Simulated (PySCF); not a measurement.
# Changing the system itself: Tl²⁺

One physical setting of the base script is moved in each run, with the edits that it forces.

Computed with PySCF 2.14.0. Level: each script names its method and basis.

2 further runs of the same task are left out: 2 for a known fault of the program.

### 1 The atom

Tl²⁺: 1 atom, charge 2, spin multiplicity 2.

### 2 The base run

Contents of input.py:

```python
from pyscf import gto, scf, mp

mol = gto.M(
    atom='Tl 0 0 0',
    basis='jorge-dzp',
    charge=2,
    spin=1,
    symmetry=True,
    verbose=4,
)
mf = scf.UHF(mol)
mf.kernel()
mp.MP2(mf).kernel()
mf.dip_moment()
print('orbital energies (hartree):', [e[max(0, n-3):n+3].round(4) for e, n in zip(mf.mo_energy, mol.nelec)])
```

Started as:

```bash
$ python input.py
```

The log of this run is left out.

It gives: E(SCF) = -18910.457858 Eh, 8 cycles, E(MP2) − E(SCF) = -0.37837 Eh, ⟨S²⟩ = 0.750.

No relativity is included for the heavy element.

### 3 Sextet

Run 1 changes spin (2S): 1 → 5.

input.py, as its differences from that of step 2:

```diff
@@ -6,3 +6,3 @@
     charge=2,
-    spin=1,
+    spin=5,
     symmetry=True,
```

Started as:

```bash
$ python input.py
```

What it wrote:

```text
[lines on the frontier levels of each cycle are left out]
PySCF version 2.14.0

[INPUT] verbose = 4
[INPUT] num. atoms = 1
[INPUT] num. electrons = 79
[INPUT] charge = 2
[INPUT] spin (= nelec alpha-beta = 2S) = 5
[INPUT] symmetry True subgroup None
[INPUT] Mole.unit = angstrom
[INPUT] Symbol           X                Y                Z      unit          X                Y                Z       unit  Magmom
[INPUT]  1 Tl     0.000000000000   0.000000000000   0.000000000000 AA    0.000000000000   0.000000000000   0.000000000000 Bohr   0.0

nuclear repulsion = 0
point group symmetry = SO3
symmetry origin: [0. 0. 0.]
symmetry axis x: [1. 0. 0.]
symmetry axis y: [0. 1. 0.]
symmetry axis z: [0. 0. 1.]
num. orbitals of irrep s+0 = 8
num. orbitals of irrep p-1 = 7
num. orbitals of irrep p+0 = 7
num. orbitals of irrep p+1 = 7
num. orbitals of irrep d-2 = 4
num. orbitals of irrep d-1 = 4
num. orbitals of irrep d+0 = 4
num. orbitals of irrep d+1 = 4
num. orbitals of irrep d+2 = 4
num. orbitals of irrep f-3 = 2
num. orbitals of irrep f-2 = 2
num. orbitals of irrep f-1 = 2
num. orbitals of irrep f+0 = 2
num. orbitals of irrep f+1 = 2
num. orbitals of irrep f+2 = 2
num. orbitals of irrep f+3 = 2
number of shells = 21
number of NR pGTOs = 148
number of NR cGTOs = 63
basis = jorge-dzp
ecp = {}

******** <class 'pyscf.scf.uhf_symm.SymAdaptedUHF'> ********
method = SymAdaptedUHF
initial guess = minao
damping factor = 0
level_shift factor = 0
DIIS = <class 'pyscf.scf.diis.CDIIS'>
diis_start_cycle = 1
diis_space = 8
diis_damp = 0
SCF conv_tol = 1e-09
SCF conv_tol_grad = None
SCF max_cycles = 50
direct_scf = True
direct_scf_tol = 1e-13
number electrons alpha = 42  beta = 37
Freeze 0 electrons in irreps []
    79 free electrons in irreps s+0 p-1 p+0 p+1 d-2 d-1 d+0 d+1 d+2 f-3 f-2 f-1 f+0 f+1 f+2 f+3
Set gradient conv threshold to 3.16228e-05
init E= -18102.8375688061

cycle= 1 E= -18908.7072829183  delta_E= -806  |g|=    4  |ddm|= 4.49

cycle= 2 E= -18908.9316022826  delta_E= -0.224  |g|= 0.221  |ddm|= 1.38

cycle= 3 E= -18908.941356406  delta_E= -0.00975  |g|= 0.0518  |ddm|= 0.322

cycle= 4 E= -18908.9421325717  delta_E= -0.000776  |g|= 0.0106  |ddm|= 0.0901

cycle= 5 E= -18908.942264073  delta_E= -0.000132  |g|= 0.00165  |ddm|= 0.0544

cycle= 6 E= -18908.9422669145  delta_E= -2.84e-06  |g|= 0.000134  |ddm|= 0.00974

cycle= 7 E= -18908.9422669231  delta_E= -8.6e-09  |g|= 2.18e-05  |ddm|= 0.000418

cycle= 8 E= -18908.9422669233  delta_E= -2.33e-10  |g|= 8.76e-07  |ddm|= 5.8e-05

Extra cycle  E= -18908.9422669232  delta_E= 5.46e-11  |g|= 2.03e-07  |ddm|= 5.91e-06
converged SCF energy = -18908.9422669232  <S^2> = 8.7504543  2S+1 = 6.0001514

******** <class 'pyscf.mp.ump2.UMP2'> ********
nocc = (np.int64(42), np.int64(37)), nmo = (63, 63)
E(UMP2) = -18909.3088177911  E_corr = -0.366550867852183
E(SCS-UMP2) = -18909.2724961475  E_corr = -0.330229224274803
E_corr(same-spin) = -0.126498250555174
E_corr(oppo-spin) = -0.240052617297009

WARN: System has nonzero charge 2; the dipole moment is origin-dependent.
Location of origin: [0. 0. 0.]

Dipole moment(X, Y, Z, Debye):  0.00000,  0.00000,  0.00000
orbital energies (hartree): [array([-1.2129, -0.8645, -0.8645, -0.6057, -0.2444, -0.1851]), array([-1.961 , -1.9187, -1.8976, -1.2707, -1.2706, -0.6749])]
```

It took 2.2 s on 1 thread, shared host.

Result: E(SCF) = -18908.942267 Eh (+41.2413 eV from the base), 8 cycles, E(MP2) − E(SCF) = -0.36655 Eh, ⟨S²⟩ = 8.750.

This is not the lowest spin state: the same input with spin=1 ends 41.24 eV lower.

### 4 Electric field 0.05 a.u.

Run 2 changes electric field: none → 0.05 a.u.; point-group symmetry: on → off.

input.py, as its differences from that of step 2:

```diff
@@ -7,3 +7,2 @@
     spin=1,
-    symmetry=True,
     verbose=4,
@@ -11,2 +10,6 @@
 mf = scf.UHF(mol)
+h = mf.get_hcore() + 0.05*mol.intor('int1e_r')[2]  # electric field along z, atomic units
+mf.get_hcore = lambda *args: h
+e_nuc = mol.energy_nuc() - 0.05*mol.atom_charges() @ mol.atom_coords()[:, 2]
+mf.energy_nuc = lambda *args: e_nuc
 mf.kernel()
```

Started as:

```bash
$ python input.py
```

What it wrote:

```text
PySCF version 2.14.0

[INPUT] verbose = 4
[INPUT] num. atoms = 1
[INPUT] num. electrons = 79
[INPUT] charge = 2
[INPUT] spin (= nelec alpha-beta = 2S) = 1
[INPUT] symmetry False subgroup None
[INPUT] Mole.unit = angstrom
[INPUT] Symbol           X                Y                Z      unit          X                Y                Z       unit  Magmom
[INPUT]  1 Tl     0.000000000000   0.000000000000   0.000000000000 AA    0.000000000000   0.000000000000   0.000000000000 Bohr   0.0

nuclear repulsion = 0
number of shells = 21
number of NR pGTOs = 148
number of NR cGTOs = 63
basis = jorge-dzp
ecp = {}

******** <class 'pyscf.scf.uhf.UHF'> ********
method = UHF
initial guess = minao
damping factor = 0
level_shift factor = 0
DIIS = <class 'pyscf.scf.diis.CDIIS'>
diis_start_cycle = 1
diis_space = 8
diis_damp = 0
SCF conv_tol = 1e-09
SCF conv_tol_grad = None
SCF max_cycles = 50
direct_scf = True
direct_scf_tol = 1e-13
number electrons alpha = 40  beta = 39
Set gradient conv threshold to 3.16228e-05
init E= -18102.8375688061
[... the frontier-level lines of each cycle are left out ...]

cycle= 1 E= -18910.3438640169  delta_E= -808  |g|= 4.03  |ddm|= 4.28
cycle= 2 E= -18910.4697432016  delta_E= -0.126  |g|=  0.5  |ddm|= 0.682
cycle= 3 E= -18910.4832807893  delta_E= -0.0135  |g|= 0.175  |ddm|= 0.254
cycle= 4 E= -18910.4850084509  delta_E= -0.00173  |g|= 0.00672  |ddm|= 0.066
cycle= 5 E= -18910.4851044055  delta_E= -9.6e-05  |g|= 0.00316  |ddm|= 0.0271
cycle= 6 E= -18910.4851320012  delta_E= -2.76e-05  |g|= 0.000391  |ddm|= 0.0233
cycle= 7 E= -18910.4851322381  delta_E= -2.37e-07  |g|= 0.00011  |ddm|= 0.00279
cycle= 8 E= -18910.4851322532  delta_E= -1.5e-08  |g|= 7.88e-06  |ddm|= 0.000985
cycle= 9 E= -18910.4851322532  delta_E= -5.46e-11  |g|= 1.47e-06  |ddm|= 5.1e-05
Extra cycle  E= -18910.4851322532  delta_E= -1.09e-11  |g|= 6e-07  |ddm|= 3.21e-06
converged SCF energy = -18910.4851322532  <S^2> = 0.75073228  2S+1 = 2.0007321

******** <class 'pyscf.mp.ump2.UMP2'> ********
nocc = (np.int64(40), np.int64(39)), nmo = (63, 63)
E(UMP2) = -18910.8629630727  E_corr = -0.377830819522705
E(SCS-UMP2) = -18910.8259702941  E_corr = -0.340838040923071
E_corr(same-spin) = -0.129875702889433
E_corr(oppo-spin) = -0.247955116633272

WARN: System has nonzero charge 2; the dipole moment is origin-dependent.
Location of origin: [0. 0. 0.]

Dipole moment(X, Y, Z, Debye):  0.00000,  0.00000,  2.58175
orbital energies (hartree): [array([-1.5516, -1.5513, -0.9269, -0.4442, -0.4442, -0.4323]), array([-1.543 , -1.543 , -1.5424, -0.584 , -0.3915, -0.3871])]
```

Run time: 2.2 s. Hardware: 1 thread, shared host.

Outcome: E(SCF) = -18910.485132 Eh, 9 cycles, E(MP2) − E(SCF) = -0.37783 Eh, ⟨S²⟩ = 0.751.

### 5 Quartet

Run 3 changes spin (2S): 1 → 3.

input.py, as its differences from that of step 2:

```diff
@@ -6,3 +6,3 @@
     charge=2,
-    spin=1,
+    spin=3,
     symmetry=True,
```

Started as:

```bash
$ python input.py
```

What it wrote:

```text
[lines on the frontier levels of each cycle are left out]
PySCF version 2.14.0

[INPUT] verbose = 4
[INPUT] num. atoms = 1
[INPUT] num. electrons = 79
[INPUT] charge = 2
[INPUT] spin (= nelec alpha-beta = 2S) = 3
[INPUT] symmetry True subgroup None
[INPUT] Mole.unit = angstrom
[INPUT] Symbol           X                Y                Z      unit          X                Y                Z       unit  Magmom
[INPUT]  1 Tl     0.000000000000   0.000000000000   0.000000000000 AA    0.000000000000   0.000000000000   0.000000000000 Bohr   0.0

nuclear repulsion = 0
point group symmetry = SO3
symmetry origin: [0. 0. 0.]
symmetry axis x: [1. 0. 0.]
symmetry axis y: [0. 1. 0.]
symmetry axis z: [0. 0. 1.]
num. orbitals of irrep s+0 = 8
num. orbitals of irrep p-1 = 7
num. orbitals of irrep p+0 = 7
num. orbitals of irrep p+1 = 7
num. orbitals of irrep d-2 = 4
num. orbitals of irrep d-1 = 4
num. orbitals of irrep d+0 = 4
num. orbitals of irrep d+1 = 4
num. orbitals of irrep d+2 = 4
num. orbitals of irrep f-3 = 2
num. orbitals of irrep f-2 = 2
num. orbitals of irrep f-1 = 2
num. orbitals of irrep f+0 = 2
num. orbitals of irrep f+1 = 2
num. orbitals of irrep f+2 = 2
num. orbitals of irrep f+3 = 2
number of shells = 21
number of NR pGTOs = 148
number of NR cGTOs = 63
basis = jorge-dzp
ecp = {}

******** <class 'pyscf.scf.uhf_symm.SymAdaptedUHF'> ********
method = SymAdaptedUHF
initial guess = minao
damping factor = 0
level_shift factor = 0
DIIS = <class 'pyscf.scf.diis.CDIIS'>
diis_start_cycle = 1
diis_space = 8
diis_damp = 0
SCF conv_tol = 1e-09
SCF conv_tol_grad = None
SCF max_cycles = 50
direct_scf = True
direct_scf_tol = 1e-13
number electrons alpha = 41  beta = 38
Freeze 0 electrons in irreps []
    79 free electrons in irreps s+0 p-1 p+0 p+1 d-2 d-1 d+0 d+1 d+2 f-3 f-2 f-1 f+0 f+1 f+2 f+3
Set gradient conv threshold to 3.16228e-05
init E= -18102.8375688061

cycle= 1 E= -18909.6402697744  delta_E= -807  |g|=    4  |ddm|= 4.37

cycle= 2 E= -18909.7540802771  delta_E= -0.114  |g|= 0.328  |ddm|= 0.726

cycle= 3 E= -18909.7617838721  delta_E= -0.0077  |g|= 0.103  |ddm|= 0.28

cycle= 4 E= -18909.7625988182  delta_E= -0.000815  |g|= 0.00816  |ddm|= 0.0602

cycle= 5 E= -18909.7627175199  delta_E= -0.000119  |g|= 0.00167  |ddm|= 0.0487

cycle= 6 E= -18909.7627223199  delta_E= -4.8e-06  |g|= 9.59e-05  |ddm|= 0.0122

cycle= 7 E= -18909.7627223243  delta_E= -4.47e-09  |g|= 2.1e-05  |ddm|= 0.000257

cycle= 8 E= -18909.7627223245  delta_E= -2.04e-10  |g|= 8.38e-07  |ddm|= 6.04e-05

Extra cycle  E= -18909.7627223245  delta_E= 1.46e-11  |g|= 1.9e-07  |ddm|= 1.68e-06
converged SCF energy = -18909.7627223245  <S^2> = 3.7503813  2S+1 = 4.0001906

******** <class 'pyscf.mp.ump2.UMP2'> ********
nocc = (np.int64(41), np.int64(38)), nmo = (63, 63)
E(UMP2) = -18910.1331756514  E_corr = -0.370453326841071
E(SCS-UMP2) = -18910.0970990501  E_corr = -0.334376725604668
E_corr(same-spin) = -0.127116076851481
E_corr(oppo-spin) = -0.24333724998959

WARN: System has nonzero charge 2; the dipole moment is origin-dependent.
Location of origin: [0. 0. 0.]

Dipole moment(X, Y, Z, Debye):  0.00000,  0.00000,  0.00000
orbital energies (hartree): [array([-1.764 , -1.0566, -0.7907, -0.5216, -0.5044, -0.2178]), array([-1.7308, -1.7127, -1.7101, -1.078 , -0.6188, -0.4272])]
```

It took 2.2 s on 1 thread, shared host.

Result: E(SCF) = -18909.762722 Eh (+18.9156 eV from the base), 8 cycles, E(MP2) − E(SCF) = -0.37045 Eh, ⟨S²⟩ = 3.750.

This is not the lowest spin state: the same input with spin=1 ends 18.92 eV lower.

### 6 Charge +4

Run 4 changes charge: 2 → 4.

input.py, as its differences from that of step 2:

```diff
@@ -5,3 +5,3 @@
     basis='jorge-dzp',
-    charge=2,
+    charge=4,
     spin=1,
```

Started as:

```bash
$ python input.py
```

What it wrote:

```text
[lines on the frontier levels of each cycle are left out]
PySCF version 2.14.0

[INPUT] verbose = 4
[INPUT] num. atoms = 1
[INPUT] num. electrons = 77
[INPUT] charge = 4
[INPUT] spin (= nelec alpha-beta = 2S) = 1
[INPUT] symmetry True subgroup None
[INPUT] Mole.unit = angstrom
[INPUT] Symbol           X                Y                Z      unit          X                Y                Z       unit  Magmom
[INPUT]  1 Tl     0.000000000000   0.000000000000   0.000000000000 AA    0.000000000000   0.000000000000   0.000000000000 Bohr   0.0

nuclear repulsion = 0
point group symmetry = SO3
symmetry origin: [0. 0. 0.]
symmetry axis x: [1. 0. 0.]
symmetry axis y: [0. 1. 0.]
symmetry axis z: [0. 0. 1.]
num. orbitals of irrep s+0 = 8
num. orbitals of irrep p-1 = 7
num. orbitals of irrep p+0 = 7
num. orbitals of irrep p+1 = 7
num. orbitals of irrep d-2 = 4
num. orbitals of irrep d-1 = 4
num. orbitals of irrep d+0 = 4
num. orbitals of irrep d+1 = 4
num. orbitals of irrep d+2 = 4
num. orbitals of irrep f-3 = 2
num. orbitals of irrep f-2 = 2
num. orbitals of irrep f-1 = 2
num. orbitals of irrep f+0 = 2
num. orbitals of irrep f+1 = 2
num. orbitals of irrep f+2 = 2
num. orbitals of irrep f+3 = 2
number of shells = 21
number of NR pGTOs = 148
number of NR cGTOs = 63
basis = jorge-dzp
ecp = {}

******** <class 'pyscf.scf.uhf_symm.SymAdaptedUHF'> ********
method = SymAdaptedUHF
initial guess = minao
damping factor = 0
level_shift factor = 0
DIIS = <class 'pyscf.scf.diis.CDIIS'>
diis_start_cycle = 1
diis_space = 8
diis_damp = 0
SCF conv_tol = 1e-09
SCF conv_tol_grad = None
SCF max_cycles = 50
direct_scf = True
direct_scf_tol = 1e-13
number electrons alpha = 39  beta = 38
Freeze 0 electrons in irreps []
    77 free electrons in irreps s+0 p-1 p+0 p+1 d-2 d-1 d+0 d+1 d+2 f-3 f-2 f-1 f+0 f+1 f+2 f+3
Set gradient conv threshold to 3.16228e-05
init E= -18102.8375688061

cycle= 1 E= -18907.5994280125  delta_E= -805  |g|= 3.99  |ddm|= 4.88
cycle= 2 E= -18907.6665282951  delta_E= -0.0671  |g|= 0.292  |ddm|= 0.296
cycle= 3 E= -18907.6691805283  delta_E= -0.00265  |g|= 0.0891  |ddm|= 0.0718
cycle= 4 E= -18907.6694758718  delta_E= -0.000295  |g|= 0.00186  |ddm|= 0.0196
cycle= 5 E= -18907.6694762416  delta_E= -3.7e-07  |g|= 0.000209  |ddm|= 0.000751
cycle= 6 E= -18907.6694762555  delta_E= -1.39e-08  |g|= 4.28e-05  |ddm|= 0.000185
cycle= 7 E= -18907.669476256  delta_E= -4.77e-10  |g|= 3.18e-06  |ddm|= 3.42e-05
Extra cycle  E= -18907.669476256  delta_E=    0  |g|= 8.35e-07  |ddm|= 2.78e-06
converged SCF energy = -18907.669476256  <S^2> = 0.75005347  2S+1 = 2.0000535

******** <class 'pyscf.mp.ump2.UMP2'> ********
nocc = (np.int64(39), np.int64(38)), nmo = (63, 63)
E(UMP2) = -18908.0330674341  E_corr = -0.36359117814134
E(SCS-UMP2) = -18907.997220064  E_corr = -0.327743807989075
E_corr(same-spin) = -0.125268006669846
E_corr(oppo-spin) = -0.238323171471495

WARN: System has nonzero charge 4; the dipole moment is origin-dependent.
Location of origin: [0. 0. 0.]

Dipole moment(X, Y, Z, Debye):  0.00000,  0.00000,  0.00000
orbital energies (hartree): [array([-2.5264, -2.5264, -2.5167, -1.3022, -1.0398, -1.0398]), array([-2.4898, -2.4898, -2.4751, -1.8527, -1.291 , -1.0308])]
```

Run time: 2.1 s. Hardware: 1 thread, shared host.

This run: E(SCF) = -18907.669476 Eh (+75.8757 eV from the base), 7 cycles, E(MP2) − E(SCF) = -0.36359 Eh, ⟨S²⟩ = 0.750.

### 7 Comparison

```
                     run  E(SCF) (hartree)  from base (eV)  cycles  gap, α spin (eV)               after the SCF
                    base     -18910.457858               0       8             12.48  MP2 correlation -10.296 eV
                  sextet     -18908.942267        +41.2413       8              7.04   MP2 correlation -9.974 eV
electric field 0.05 a.u.     -18910.485132  not comparable       9             13.13  MP2 correlation -10.281 eV
                 quartet     -18909.762722        +18.9156       8              7.32  MP2 correlation -10.081 eV
               charge +4     -18907.669476        +75.8757       7             33.05   MP2 correlation -9.894 eV
```

What this shows: The sextet solution found lies 41.24 eV above the base doublet at this geometry and level. The quartet solution found lies 18.92 eV above the base doublet at this geometry and level.
